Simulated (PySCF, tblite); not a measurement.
# C4H7FGeO2: geometry, infrared bands and NMR shifts

Aim: predict the infrared bands and NMR shifts of C4H7FGeO2 (`O=[C]1O[C@@H](CCF)[GeH2]1`).

Computed with tblite 0.8.0 and PySCF 2.14.0, with density-fitted response routines of our own, on a single molecule in the gas phase. Atoms are numbered from 0 throughout.

## Step 1: The molecule as given

15 atoms, charge 0, multiplicity 1; geometry from: force field or distance geometry start.

Bonds of the start (Å): O0–C1 1.24, C1–O2 1.43, O2–C3 1.41, C3–C4 1.50, C4–C5 1.54, C5–F6 1.40, C3–Ge7 1.94, Ge7–C1 1.88, C3–H8 1.10, C4–H9 1.09, C4–H10 1.12, C5–H11 1.11, C5–H12 1.10, Ge7–H13 1.54, Ge7–H14 1.54.

## Step 2: Geometry optimisation with GFN2-xTB

Job settings and geometry (Å):

```
{"job": {"kind": "relax", "xc": "GFN2-xTB", "basis": "xTB"}, "charge": 0, "multiplicity": 1}
O     -2.414700     2.731100    -0.124700
C     -1.815400     1.661800     0.084600
O     -0.863600     1.337000     1.099800
C      0.004100     0.661600     0.213800
C      0.823200    -0.441200     0.815600
C      1.678800    -1.024200    -0.323600
F      2.473700     0.027900    -0.797000
Ge    -1.611500    -0.098200    -0.546600
H      0.562700     1.354500    -0.440500
H      1.478500    -0.153900     1.637900
H      0.172800    -1.296300     1.135200
H      2.296400    -1.847500     0.101100
H      1.025300    -1.375300    -1.139900
H     -1.554900    -0.337400    -2.062800
H     -2.260000    -1.191800     0.325000
```

Launch:

```bash
$ OMP_NUM_THREADS=1 python probes_run.py task.json out
```

The driver reads the jobs from task.json and runs them one after another.

**Question.** This job is followed by: GFN2-xTB harmonic vibrations, gas phase; GIAO PBE0/pcSseg-1 NMR shielding, non-relativistic, gas phase. What will the session give for the following? strongest single infrared mode (GFN2-xTB); zero-point energy (GFN2-xTB); ¹³C shifts against TMS (PBE0/pcSseg-1); ¹H shifts against TMS (PBE0/pcSseg-1); ¹⁷O shifts against H2O (PBE0/pcSseg-1); ¹⁹F shifts against CFCl3 (PBE0/pcSseg-1); ⁷³Ge shifts against GeMe4 (PBE0/pcSseg-1).

As calculated:

| quantity | value |
| --- | --- |
| strongest single infrared mode (GFN2-xTB) | 1908 cm⁻¹, 565 km/mol |
| zero-point energy (GFN2-xTB) | 62.6 kcal/mol |
| ¹³C shifts against TMS (PBE0/pcSseg-1) | 171.7, 85.9, 73.4, 39.0 ppm |
| ¹H shifts against TMS (PBE0/pcSseg-1) | 5.99, 5.56, 5.07, 4.90, 4.42, 3.03, 1.57 ppm |
| ¹⁷O shifts against H2O (PBE0/pcSseg-1) | 491.8, 328.6 ppm |
| ¹⁹F shifts against CFCl3 (PBE0/pcSseg-1) | -252.1 ppm |
| ⁷³Ge shifts against GeMe4 (PBE0/pcSseg-1) | -56 ppm |

Over 98 steps the energy fell by 1.444 eV; of the close pairs, C1–Ge7 changed most, 1.881 to 2.052 Å. All 39 modes are real, so the xTB geometry is a minimum. The strongest single mode, at 1908 cm⁻¹, moves mainly H13 and H14. Unscaled tight-binding wavenumbers are off by several per cent, some by more. Its intensities can rank the bands wrongly. At PBE0/pcSseg-1: Shielding is most anisotropic at O0 (span 602 ppm, paramagnetic term -553 ppm). Spin-orbit coupling is left out, which matters for shieldings and couplings at and beside the heavy atoms.

Wall-clock, with 15 atoms in the input: PBE0/pcSseg-1 NMR shielding in PySCF, 39 s, on one thread of Arm Neoverse V1. Time covers all that its run computed. The hosts were shared with other jobs, which can slow a run.
